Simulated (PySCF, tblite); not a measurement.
# C₄H₁₀BN₂O radical: geometry, infrared bands and EPR parameters

Wanted: the infrared bands and EPR parameters of C₄H₁₀BN₂O radical (`C[CH]OB1NCCN1`), by calculation.

The runs use tblite 0.8.0 and PySCF 2.14.0, with density-fitted response routines of our own; the level of theory stands in each step. All values are computed, except where a source is named. Atoms count from 0, in the outputs and in this text.

### Step 1. Starting geometry

18 atoms, charge 0, multiplicity 2; geometry from: force field or distance geometry start.

Bonds of the start (Å): C0–C1 1.54, C1–O2 1.38, O2–B3 1.47, B3–N4 1.52, N4–C5 1.46, C5–C6 1.54, C6–N7 1.46, N7–B3 1.50, C0–H8 1.11, C0–H9 1.11, C0–H10 1.11, C1–H11 1.10, N4–H12 1.05, C5–H13 1.11, C5–H14 1.11, C6–H15 1.13, C6–H16 1.11, N7–H17 1.05.

### Step 2. Optimising the geometry with GFN2-xTB

The job: settings as JSON, then the geometry in Å.

```
{"job": {"kind": "relax", "xc": "GFN2-xTB", "basis": "xTB"}, "charge": 0, "multiplicity": 2}
C      3.172200    -0.248500     0.056600
C      1.951600     0.680500     0.117300
O      1.153100     0.483300    -0.991000
B     -0.190900     0.217500    -0.468300
N     -0.681700    -1.195300    -0.202700
C     -2.100200    -0.962600     0.071000
C     -2.317300     0.543300     0.336500
N     -1.202800     1.302500    -0.230300
H      2.832000    -1.306500     0.031800
H      3.793600    -0.093900     0.959700
H      3.757600    -0.026900    -0.854400
H      2.289200     1.731300     0.170200
H     -0.215700    -1.518700     0.675600
H     -2.686900    -1.272100    -0.815600
H     -2.435300    -1.560700     0.945600
H     -2.344600     0.721800     1.449800
H     -3.290100     0.877800    -0.081100
H     -1.492600     1.633300    -1.182300
```

On the command line:

```bash
> OMP_NUM_THREADS=1 python probes_run.py task.json out
```

One launch serves the whole session: the jobs run in the order shown.

The program printed:

```text
step      E/eV     max force
  0    -673.51873    2.822
  1    -673.96905    2.006
  2    -674.26497    1.147
  3    -674.34531    0.751
  4    -674.43523    0.760
  5    -674.53798    0.891
  6    -674.66022    1.036
  7    -674.72545    0.491
  8    -674.76892    0.419
  9    -674.79750    0.636
 10    -674.82077    0.527
 11    -674.84502    0.364
 12    -674.86699    0.283
 13    -674.88207    0.352
 14    -674.90156    0.311
 15    -674.91608    0.343
 16    -674.92551    0.324
 17    -674.93535    0.403
 18    -674.94401    0.220
 19    -674.95893    0.251
 20    -674.96591    0.246
 21    -674.97891    0.247
 22    -674.98810    0.237
 23    -674.99774    0.240
 24    -675.00721    0.335
 25    -675.01646    0.295
 26    -675.02540    0.450
 27    -675.03330    0.168
 28    -675.03888    0.155
 29    -675.04274    0.206
 30    -675.05044    0.216
 31    -675.05554    0.142
 32    -675.05887    0.110
 33    -675.06098    0.129
 34    -675.06309    0.130
 35    -675.06496    0.107
 36    -675.06658    0.070
 37    -675.06774    0.089
 38    -675.06872    0.092
 39    -675.07030    0.085
 40    -675.07180    0.106
 41    -675.07314    0.089
 42    -675.07416    0.074
 43    -675.07499    0.081
 44    -675.07571    0.060
 45    -675.07631    0.056
 46    -675.07678    0.090
 47    -675.07740    0.060
 48    -675.07825    0.045
 49    -675.07884    0.054
 50    -675.07954    0.055
 51    -675.08035    0.060
 52    -675.08138    0.064
 53    -675.08260    0.077
 54    -675.08408    0.111
 55    -675.08600    0.131
 56    -675.08785    0.207
 57    -675.09052    0.159
 58    -675.09405    0.118
 59    -675.10151    0.355
 60    -675.10636    0.202
 61    -675.11351    0.235
 62    -675.12522    0.274
 63    -675.12745    0.198
 64    -675.13288    0.148
 65    -675.13706    0.230
 66    -675.14348    0.260
 67    -675.15220    0.201
 68    -675.15758    0.210
 69    -675.16088    0.207
 70    -675.16601    0.270
 71    -675.17192    0.238
 72    -675.18408    0.315
 73    -675.18997    0.245
 74    -675.19585    0.205
 75    -675.19944    0.391
 76    -675.20463    0.419
 77    -675.21083    0.183
 78    -675.21542    0.126
 79    -675.22146    0.231
 80    -675.22696    0.170
 81    -675.23748    0.204
 82    -675.24575    0.302
 83    -675.24913    0.530
 84    -675.26870    0.340
 85    -675.28052    0.274
 86    -675.29553    0.434
 87    -675.30996    0.342
 88    -675.32644    0.425
 89    -675.35446    0.769
 90    -675.35144    0.717
 91    -675.39759    0.786
 92    -675.41045    0.278
 93    -675.42582    0.251
 94    -675.43746    0.594
 95    -675.44087    0.299
 96    -675.44616    0.281
 97    -675.45005    0.204
 98    -675.45334    0.179
 99    -675.45669    0.088
100    -675.45752    0.086
101    -675.45867    0.061
102    -675.45922    0.073
103    -675.45973    0.075
104    -675.46033    0.073
105    -675.46133    0.075
106    -675.46232    0.067
107    -675.46313    0.082
108    -675.46374    0.063
109    -675.46418    0.050
110    -675.46468    0.050
111    -675.46510    0.050
112    -675.46547    0.057
113    -675.46582    0.053
114    -675.46611    0.039
115    -675.46634    0.043
116    -675.46656    0.041
117    -675.46677    0.037
118    -675.46700    0.034
119    -675.46723    0.037
120    -675.46742    0.031
121    -675.46759    0.028
122    -675.46777    0.027
123    -675.46797    0.032
124    -675.46816    0.040
125    -675.46833    0.042
126    -675.46848    0.031
127    -675.46863    0.025
128    -675.46877    0.022
129    -675.46886    0.021
130    -675.46892    0.021
131    -675.46898    0.023
132    -675.46905    0.024
133    -675.46914    0.025
134    -675.46925    0.025
135    -675.46936    0.026
136    -675.46949    0.027
137    -675.46967    0.029
138    -675.46988    0.030
139    -675.47007    0.028
140    -675.47020    0.025
141    -675.47031    0.023
142    -675.47045    0.033
143    -675.47061    0.035
144    -675.47079    0.032
145    -675.47101    0.039
146    -675.47129    0.046
147    -675.47164    0.044
148    -675.47204    0.048
149    -675.47232    0.052
150    -675.47255    0.041
151    -675.47272    0.034
152    -675.47288    0.023
153    -675.47296    0.022
154    -675.47305    0.017
155    -675.47312    0.020
156    -675.47320    0.023
157    -675.47329    0.023
158    -675.47341    0.028
159    -675.47352    0.022
160    -675.47360    0.018
161    -675.47365    0.020
162    -675.47370    0.020
163    -675.47377    0.017
164    -675.47394    0.029
165    -675.47416    0.037
166    -675.47443    0.039
167    -675.47468    0.034
168    -675.47485    0.028
169    -675.47494    0.027
170    -675.47501    0.027
171    -675.47506    0.021
172    -675.47509    0.010
173    -675.47510    0.008
```

Along the way: (not every step is listed)

```
step  energy from step 0 (eV)  largest force (eV/Å)
   0                   0.0000                2.8225
   1                  -0.4503                2.0058
   2                  -0.7462                1.1469
   3                  -0.8266                0.7514
   4                  -0.9165                0.7595
   5                  -1.0192                0.8910
   6                  -1.1415                1.0358
   7                  -1.2067                0.4914
   8                  -1.2502                0.4192
  24                  -1.4885                0.3351
  40                  -1.5531                0.1057
  56                  -1.5691                0.2073
  72                  -1.6653                0.3147
  88                  -1.8077                0.4245
 104                  -1.9416                0.0734
 120                  -1.9487                0.0306
 136                  -1.9508                0.0266
 152                  -1.9542                0.0233
 168                  -1.9561                0.0277
 169                  -1.9562                0.0269
 170                  -1.9563                0.0269
 171                  -1.9563                0.0206
 172                  -1.9564                0.0104
 173                  -1.9564                0.0076
```

Close pairs (by a distance rule), those that changed most:

```
  bond  before (Å)  after (Å)  change (Å)
 O2–B3       1.466      1.362      -0.104
 B3–N4       1.519      1.421      -0.098
 B3–N7       1.503      1.416      -0.086
 C0–C1       1.535      1.483      -0.052
N7–H17       1.049      1.003      -0.046
N4–H12       1.046      1.003      -0.042
 C1–O2       1.380      1.351      -0.029
C6–H15       1.128      1.099      -0.029
```

The next job starts from the end point, and lists it.

### Step 3. Vibrational analysis with GFN2-xTB

The job: settings as JSON, then the geometry in Å.

```
{"job": {"kind": "ir", "xc": "GFN2-xTB", "basis": "xTB"}, "charge": 0, "multiplicity": 2}
C      3.513909     0.166587    -0.216588
C      2.137880    -0.360195    -0.045634
O      1.112236     0.434959    -0.420030
B     -0.207221     0.197774    -0.179696
N     -0.835221    -0.878666     0.503429
C     -2.277270    -0.761421     0.461229
C     -2.534220     0.640646    -0.132393
N     -1.236825     1.073480    -0.602068
H      4.216348    -0.651962    -0.366137
H      3.852803     0.735703     0.659274
H      3.547297     0.833322    -1.075507
H      1.940980    -1.182097     0.625680
H     -0.459071    -1.761175     0.797138
H     -2.719970    -1.540727    -0.174446
H     -2.710382    -0.857046     1.464244
H     -2.925701     1.322502     0.635499
H     -3.261643     0.601036    -0.952183
H     -1.162689     1.993599    -0.993467
```

The program printed:

```text
mode    cm-1     km/mol
  1      61.0      1.14
  2      71.1      1.81
  3      88.0      0.83
  4     116.9      0.43
  5     124.1      0.84
  6     191.3      8.07
  7     321.1      4.04
  8     347.8     17.65
  9     376.7      6.15
 10     411.9      9.28
 11     416.1    250.24
 12     503.4     25.31
 13     606.7      2.71
 14     668.9      2.02
 15     846.2     14.00
 16     866.9      0.92
 17     966.8      0.21
 18     973.6      0.87
 19    1008.4      7.57
 20    1065.1     19.31
 21    1087.9      2.85
 22    1117.9     15.23
 23    1136.5     17.95
 24    1151.9      5.07
 25    1174.8      5.80
 26    1200.9     25.71
 27    1211.7     98.83
 28    1231.9     43.50
 29    1273.3     54.26
 30    1306.8    103.04
 31    1348.6    142.89
 32    1383.3    137.97
 33    1393.6     10.28
 34    1435.1    556.54
 35    1461.9      7.85
 36    1480.0      6.06
 37    1489.6      3.35
 38    1506.3      0.06
 39    2842.5      6.76
 40    2859.8    133.18
 41    2863.8     67.40
 42    2899.0     47.48
 43    2906.9    139.69
 44    3006.8     35.23
 45    3031.1      6.80
 46    3055.2     84.44
 47    3525.3      1.94
 48    3535.5      3.39
```

Which atoms move in the most intense modes:

```
cm⁻¹  km/mol                                   atoms
 416   250.2                      H17 51 %, H12 23 %
1212    98.8             H17 30 %, B3 29 %, H12 21 %
1307   103.0             H11 21 %, B3 19 %, H15 14 %
1349   142.9                        C1 33 %, O2 15 %
1383   138.0               B3 23 %, N7 15 %, N4 13 %
1435   556.5      B3 34 %, N7 13 %, N4 10 %, O2 10 %
2860   133.2                      H13 44 %, H15 34 %
2907   139.7  H14 39 %, H16 31 %, H13 14 %, H15 11 %
```

### Step 4. g tensor and hyperfine couplings: B3LYP/pcH-1

Same as in step 3 but for these lines:

```diff
@@ -1,2 +1,2 @@
-{"job": {"kind": "ir", "xc": "GFN2-xTB", "basis": "xTB"}, "charge": 0, "multiplicity": 2}
+{"job": {"kind": "epr", "basis": "pcH-1"}, "charge": 0, "multiplicity": 2}
 C      3.513909     0.166587    -0.216588
```

With the program's defaults for keys left out, this is: UKS B3LYP, pcH-1 on B C H N O, non-relativistic, mean-field spin-orbit, GIAO.

The program printed:

```text
UKS, coarse grid
  cycle   1  E = -367.99682538  |g| = 5.38e-01
  cycle   2  E = -367.87577049  |g| = 7.88e-01
  cycle   3  E = -368.10889630  |g| = 9.51e-02
  cycle   4  E = -368.11156078  |g| = 4.60e-02
  cycle   5  E = -368.11238021  |g| = 1.03e-02
  cycle   6  E = -368.11242156  |g| = 4.08e-03
  cycle   7  E = -368.11242903  |g| = 9.02e-04
UKS, final grid
  cycle   1  E = -368.11241304  |g| = 8.43e-04
  cycle   2  E = -368.11241290  |g| = 1.09e-03
  cycle   3  E = -368.11241338  |g| = 1.45e-04
  cycle   4  E = -368.11241339  |g| = 8.31e-05
  cycle   5  E = -368.11241339  |g| = 2.31e-05
E = -368.11241339 Eh   <S^2> = 0.7535 (exact 0.7500)
g shifts (ppm)      1          2          3
  rmc          -178       -178       -178
  gc             -7         49         32
  oz_so         -27       1073       1629
  total        -213        944       1482
hyperfine (MHz)  atom isotope    a_iso     a_fc   dipolar eigenvalues
    0   13C     -27.68     -27.68     -1.83     -0.85      2.68
    1   13C     125.28     125.28    -80.59    -78.60    159.20
    2   17O     -12.81     -12.81    -47.35     22.83     24.52
    3   11B      -2.57      -2.57     -3.39      1.35      2.04
    4   14N      -0.25      -0.25     -0.25      0.01      0.23
    5   13C      -0.17      -0.17     -0.23     -0.20      0.42
    6   13C      -0.86      -0.86     -0.21     -0.19      0.41
    7   14N       0.35       0.35     -1.03     -0.72      1.75
    8    1H      39.77      39.77     -5.25     -4.57      9.83
    9    1H     137.94     137.94     -4.77     -3.08      7.84
   10    1H      24.94      24.94     -4.93     -4.26      9.19
   11    1H     -52.19     -52.19    -36.86     -0.92     37.78
   12    1H      -0.25      -0.25     -2.20     -2.02      4.22
   13    1H       0.14       0.14     -0.68     -0.59      1.27
   14    1H       0.16       0.16     -0.61     -0.56      1.17
   15    1H       2.05       2.05     -0.63     -0.57      1.20
   16    1H       1.71       1.71     -0.59     -0.54      1.13
   17    1H      -1.10      -1.10     -1.46     -1.01      2.47
```

Run time: 2.2 min. Hardware: 1 thread of Arm Neoverse N1, shared host; peak memory 0.98 GiB.

Principal g values 2.00211, 2.00326, 2.00380; g(iso) = 2.00306, against 2.00232 for a free electron.

Hyperfine couplings; where a row names several nuclei, a(iso) is their mean (it holds for fast rotation or exchange) and the dipolar term the largest among them:

```
            nuclei  isotope  a(iso) (MHz)  a(iso) (G, at g = 2.0023)  largest dipolar term (MHz)
                C1      13C         125.3                       44.7                       159.2
       H8, H9, H10       1H          67.5                       24.1                         9.8
               H11       1H         -52.2                      -18.6                        37.8
                C0      13C         -27.7                       -9.9                         2.7
                O2      17O         -12.8                       -4.6                       -47.3
                B3      11B          -2.6                       -0.9                        -3.4
H13, H14, H15, H16       1H           1.0                        0.4                         1.3
          H12, H17       1H          -0.7                       -0.2                         4.2
            C5, C6      13C          -0.5                       -0.2                         0.4
            N4, N7      14N           0.0                        0.0                         1.8
```

Mulliken spin populations:

C0 -0.08; C1 0.93; O2 0.08; B3 0.01; N4 0.00; C5 0.00; C6 0.00; N7 0.01; H8 0.01; H9 0.06; H10 0.01; H11 -0.04; H12 0.00; H13 0.00; H14 0.00; H15 0.00; H16 0.00; H17 0.00

In first order the couplings over 0.8 MHz of 1H, 11B give 160 distinct lines over 95.1 G, if the averaged nuclei exchange fast.

Orbitals, density, ELF and potential are computed afterwards from the orbital file.

ELF in a plane through or near 11 of the atoms.

Ten even steps from ' ' (0.00) to '@' (1.00):
```
                                                        
                                                        
                                                        
                                                        
                  ..::    ::%%%%                        
                ::%%@@--  **@@@@::    ..                
        ::--    ++@@@@@@  ==@@@@==::==++::              
      ::%%%%==  ==@@@@@@  ..##==****--**--..            
      ==@@@@%%==++==##==  ::%%--##**++--::              
      --%%@@**==%%::::++==::**%%--==##%%::              
        ::++..++%%++##++%%++%%::..--++==--..            
        ..==%%##--..##++##++::@@**%%----**==            
        ..**@@@@::  ##%%**..++**::##++++**==            
        ..++@@@@..  ==**::  --##%%**::::--::            
          ..====      ..    ++@@@@##                    
                            **@@@@##                    
                            ..++**::                    
                                                        
                                                        
                                                        
```
The map spans 13.7 Å across and 9.7 Å up, centred on the molecule. Atoms in the plane (x, y in Å): C0 (-3.5, -0.2), C1 (-2.1, 0.3), O2 (-1.1, -0.6), B3 (0.2, -0.3), N4 (0.9, 1.0), C5 (2.3, 0.8), C6 (2.5, -0.7), N7 (1.2, -1.3), H11 (-1.9, 1.4), H12 (0.5, 1.9), H17 (1.1, -2.2).

On the surface of density 0.002 e/bohr³ the electrostatic potential runs from -1.22 V near O2 to 1.44 V near H12.

The spin density lies nearest to C1 62 %; O2 12 %; H11 10 %; H9 6 %.

### Step 5. What came out

| quantity | value |
| --- | --- |
| strongest single infrared mode (GFN2-xTB) | 1435 cm⁻¹, 557 km/mol |
| zero-point energy (GFN2-xTB) | 91.4 kcal/mol |
| g(iso) (B3LYP) | 2.00306 |
| ⟨S²⟩ | 0.753 (exact 0.75) |
| largest a(iso) (averaged by class) | 13C on C1, 125.3 MHz |
| surface potential, least and greatest | -1.22 V and 1.44 V |

**Reading.** Over 173 steps the energy fell by 1.956 eV; of the close pairs, O2–B3 changed most, 1.466 to 1.362 Å. No mode is imaginary among the 48: a minimum at this level. The strongest single mode, at 1435 cm⁻¹, has its largest shares on B3, N7, N4 and O2 (the list is cut at 4 atoms). GFN2-xTB is a fitted tight-binding method: band positions and strengths are rough. Its intensities can rank the bands wrongly. Most of the unpaired spin sits on C1 (0.93 e). The isotropic g lies 0.7 ppt above the free-electron value.
